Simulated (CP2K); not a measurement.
# HF/STO-3G run of SiHF3 (SMILES F[SiH](F)F)

Aim: the energy change on altering one bond length of SiHF3 at HF/STO-3G, from 2 runs. 

The results are computed with CP2K 2026.2.

6 further runs of the same task are left out: 5 that didn't finish, 1 set aside as unsound or not needed.

### 1 The system as given

The species is SiHF3 (5 atoms), meant as a singlet with charge 0. SMILES: `F[SiH](F)F`. The coordinates come from a PBE0-D4/def2-TZVP relaxation.

Bond lengths: F1–Si2 1.573 Å, Si2–F3 1.573 Å, Si2–F4 1.573 Å, Si2–H5 1.461 Å. Angles: F1–Si2–F3 108.3°, F1–Si2–F4 108.3°, F3–Si2–F4 108.3°, F1–Si2–H5 110.7°, F3–Si2–H5 110.7°, F4–Si2–H5 110.7°.

### 2 The energy at HF/STO-3G

Input file run.inp:

```
&GLOBAL
  PROJECT run
  RUN_TYPE ENERGY
  PRINT_LEVEL MEDIUM
&END GLOBAL

&FORCE_EVAL
  METHOD QS
  &DFT
    BASIS_SET_FILE_NAME ./sto_3g.basis
    POTENTIAL_FILE_NAME POTENTIAL
    CHARGE 0
    MULTIPLICITY 1
    &QS
      METHOD GAPW
      EPS_DEFAULT 1.0E-10
    &END QS
    # plane-wave cutoff in Ry
    &MGRID
      CUTOFF 280
      REL_CUTOFF 50
      NGRIDS 4
    &END MGRID
    # no periodic images
    &POISSON
      PERIODIC NONE
      POISSON_SOLVER MULTIPOLE
    &END POISSON
    # SCF settings
    &SCF
      SCF_GUESS ATOMIC
      EPS_SCF 1.0E-06
      MAX_SCF 50
      &OT ON
        MINIMIZER DIIS
        PRECONDITIONER FULL_ALL
      &END OT
      &OUTER_SCF
        EPS_SCF 1.0E-06
        MAX_SCF 5
      &END OUTER_SCF
    &END SCF
    &XC
      &XC_FUNCTIONAL NONE
      &END XC_FUNCTIONAL
      &HF
        FRACTION 1
        &SCREENING
          EPS_SCHWARZ 1.0E-10
          SCREEN_ON_INITIAL_P F
        &END SCREENING
        &INTERACTION_POTENTIAL
          POTENTIAL_TYPE COULOMB
        &END INTERACTION_POTENTIAL
        &MEMORY
          MAX_MEMORY 1050
        &END MEMORY
      &END HF
    &END XC
    # extra output
    &PRINT
      &MOMENTS
        PERIODIC F
        REFERENCE COM
        MAX_MOMENT 1
      &END MOMENTS
      &MO_CUBES
        NLUMO 3
        NHOMO -1
        WRITE_CUBE F
      &END MO_CUBES
      &LOWDIN ON
      &END LOWDIN
      &HIRSHFELD OFF
      &END HIRSHFELD
    &END PRINT
  &END DFT
  &SUBSYS
    # vacuum box
    &CELL
      ABC [angstrom] 9.1 9.5 9.3
      PERIODIC NONE
    &END CELL
    &COORD
      UNIT bohr
      F     -0.8448966    -0.1553355     2.8181486
      Si     0.0769119     0.0032125    -0.0034015
      F     -1.1283555     2.4214951    -1.2419280
      F     -0.9371152    -2.3872910    -1.4497979
      H      2.8334554     0.1179189    -0.1230212
    &END COORD
    &TOPOLOGY
      &CENTER_COORDINATES
      &END CENTER_COORDINATES
    &END TOPOLOGY
    &KIND F
      BASIS_SET STO-3G
      POTENTIAL ALL
      LEBEDEV_GRID 194
      RADIAL_GRID 100
    &END KIND
    &KIND Si
      BASIS_SET STO-3G
      POTENTIAL ALL
      LEBEDEV_GRID 194
      RADIAL_GRID 100
    &END KIND
    &KIND H
      BASIS_SET STO-3G
      POTENTIAL ALL
      LEBEDEV_GRID 194
      RADIAL_GRID 100
    &END KIND
  &END SUBSYS
&END FORCE_EVAL
```

Started as:

```bash
$ OMP_NUM_THREADS=1 cp2k.psmp -i run.inp > run.out 2>&1
```

Standard output, cut to the lines that bear on the results:

```text
CP2K| version string:                                       CP2K version 2026.2
[...]
 GLOBAL| Method name                                                        CP2K
[...]
 GLOBAL| Run type                                                         ENERGY
[...]
 DFT| Spin restricted Kohn-Sham (RKS) calculation                            RKS
 DFT| Multiplicity                                                             1
[...]
 DFT| Charge                                                                   0
[...]
 QS| Method:                                                                GAPW
[...]
 QS| Density cutoff [a.u.]:                                                140.0
[...]
 QS| Relative density cutoff [a.u.]:                                        25.0
[...]
                             - Atoms:                                          5
[...]
                             - Spherical basis functions:                     25
[...]
 Number of electrons:                                                         42
[...]
     1 OT DIIS     0.15E+00    0.6     0.84274420      -544.3323182756 -5.44E+02
[...]
     4 OT DIIS     0.15E+00    0.2     0.00000082      -580.3580371329 -1.42E-09
  *** SCF run converged in     4 steps ***
[...]
  Overlap energy of the core charge distribution:               0.00000023985402
  Self energy of the core charge distribution:               -440.76105025799143
  Core Hamiltonian energy:                                   -166.42186235762421
  Hartree energy:                                              91.69332368458817
  Exchange-correlation energy:                                  0.00000000000000
  Hartree-Fock Exchange energy:                               -51.92152457481667
[...]
                     Mulliken Population Analysis
 #  Atom  Element  Kind  Atomic population                           Net charge
       1     F        1          9.352148                             -0.352148
       2     Si       2         12.766700                              1.233300
       3     F        1          9.352228                             -0.352228
       4     F        1          9.352209                             -0.352209
       5     H        3          1.176715                             -0.176715
 # Total charge                             42.000000                  0.000000
[...]
  Dipole moment [Debye]
    X=  0.1079798E+01 Y=  0.4491292E-01 Z= -0.4674241E-01  Total=      1.0817419
[...]
 HOMO - LUMO gap [eV] :   23.571960
 ENERGY| Total FORCE_EVAL ( QS ) energy [hartree]           -580.358037132910681
[...]
```

Run time: 11 s. Hardware: 1 thread of Arm Neoverse V1, shared host; peak memory 0.44 GiB.

### 3 The distorted shape at the same level

Input file gas.inp:

```
&GLOBAL
  PROJECT_NAME gas
  RUN_TYPE ENERGY
  PRINT_LEVEL MEDIUM
&END
&FORCE_EVAL
  METHOD QUICKSTEP
  &DFT
    BASIS_SET_FILE_NAME ./sto_3g.basis
    POTENTIAL_FILE_NAME POTENTIAL
    &QS
      METHOD GAPW
      EPS_DEFAULT 1.0E-10
    &END
    &MGRID
      CUTOFF 280
      REL_CUTOFF 50
      NGRIDS 4
    &END
    &POISSON
      PERIODIC NONE
      POISSON_SOLVER MULTIPOLE
    &END
    &SCF
      SCF_GUESS ATOMIC
      EPS_SCF 1.0E-07
      MAX_SCF 80
      ADDED_MOS 5
      &DIAGONALIZATION
        ALGORITHM STANDARD
      &END
      &MIXING
        METHOD DIRECT_P_MIXING
        ALPHA 0.4
      &END
    &END
    &XC
      &XC_FUNCTIONAL NONE
      &END
      &HF
        FRACTION 1
        &SCREENING
          EPS_SCHWARZ 1.0E-10
        &END
        &MEMORY
          MAX_MEMORY 1050
        &END
      &END
    &END
    &PRINT
      &MOMENTS
        PERIODIC F
        REFERENCE COM
        MAX_MOMENT 1
      &END
      &MO ON
        ENERGIES T
        OCCUPATION_NUMBERS T
        NDIGITS 6
        &EACH
          QS_SCF 0
        &END
        ADD_LAST NUMERIC
      &END
      &LOWDIN ON
      &END
      &HIRSHFELD OFF
      &END
    &END
  &END
  &SUBSYS
    &CELL
      ABC 9.6 11.1 10.2
      PERIODIC NONE
    &END
    &COORD
      F      0.196830     1.435823     2.409794
      Si     0.684630     1.519723     0.916694
      F      0.046830     2.799423     0.261294
      F     -0.495900    -1.263300    -0.767200
      H      2.143330     1.580423     0.853394
    &END
    &TOPOLOGY
      &CENTER_COORDINATES
      &END
    &END
    &KIND F
      BASIS_SET STO-3G
      POTENTIAL ALL
      LEBEDEV_GRID 194
      RADIAL_GRID 100
    &END
    &KIND Si
      BASIS_SET STO-3G
      POTENTIAL ALL
      LEBEDEV_GRID 194
      RADIAL_GRID 100
    &END
    &KIND H
      BASIS_SET STO-3G
      POTENTIAL ALL
      LEBEDEV_GRID 194
      RADIAL_GRID 100
    &END
  &END
&END
```

Started as:

```bash
$ OMP_NUM_THREADS=1 cp2k.psmp gas.inp > gas.out
```

Standard output, cut to the lines that bear on the results:

```text
CP2K| version string:                                       CP2K version 2026.2
[...]
 GLOBAL| Method name                                                        CP2K
[...]
 GLOBAL| Run type                                                         ENERGY
[...]
 DFT| Spin restricted Kohn-Sham (RKS) calculation                            RKS
 DFT| Multiplicity                                                             1
[...]
 DFT| Charge                                                                   0
[...]
 QS| Method:                                                                GAPW
[...]
 QS| Density cutoff [a.u.]:                                                140.0
[...]
 QS| Relative density cutoff [a.u.]:                                        25.0
[...]
                             - Atoms:                                          5
[...]
                             - Spherical basis functions:                     25
[...]
 Number of electrons:                                                         42
[...]
     1 P_Mix/Diag. 0.40E+00    0.6     1.32885587      -579.4050255392 -5.79E+02
[...]
    30 DIIS/Diag.  0.13E-06    0.2     0.00000005      -579.9801459233  2.27E-13
  *** SCF run converged in    30 steps ***
[...]
  Overlap energy of the core charge distribution:               0.00000017854362
  Self energy of the core charge distribution:               -440.76105025799143
  Core Hamiltonian energy:                                   -166.57077743799542
  Hartree energy:                                              91.89978813202386
  Exchange-correlation energy:                                  0.00000000000000
  Hartree-Fock Exchange energy:                               -51.61781504409189
[...]
                     Mulliken Population Analysis
 #  Atom  Element  Kind  Atomic population                           Net charge
       1     F        1          9.308136                             -0.308136
       2     Si       2         13.016236                              0.983764
       3     F        1          9.308294                             -0.308294
       4     F        1          9.232453                             -0.232453
       5     H        3          1.134880                             -0.134880
 # Total charge                             42.000000                 -0.000000
[...]
 ENERGY| Total FORCE_EVAL ( QS ) energy [hartree]           -579.980145923328905
[...]
```

It took 8.7 s on 1 thread of Arm Neoverse V1, shared host; peak memory 0.57 GiB.

### 4 Outcome

At HF/STO-3G:

```
                                                          quantity          value
                                         first shape: total energy  -580.35804 Eh
                                        first shape: dipole moment         1.08 D
                                          first shape: HOMO energy      -10.90 eV
                                          first shape: LUMO energy       12.67 eV
                                        first shape: HOMO–LUMO gap       23.57 eV
                                     distorted shape: total energy  -579.98015 Eh
                                    distorted shape: dipole moment         2.89 D
                                      distorted shape: HOMO energy       -3.69 eV
                                      distorted shape: LUMO energy        1.61 eV
                                    distorted shape: HOMO–LUMO gap        5.29 eV
energy change with the Si2–F4 bond stretched from 1.573 to 3.460 Å      10.283 eV
```

In words: One bond (distorted shape) is far stretched, which a spin-restricted single reference describes badly; a broken-symmetry solution may lie lower. With the Si2–F4 bond stretched from 1.573 to 3.460 Å the energy rises by 10.28 eV (992 kJ/mol). The first shape isn't relaxed at this level, so the change isn't measured from a minimum. A restricted reference can't describe the breaking bond well at this length. The minimal basis adds a large error of its own.
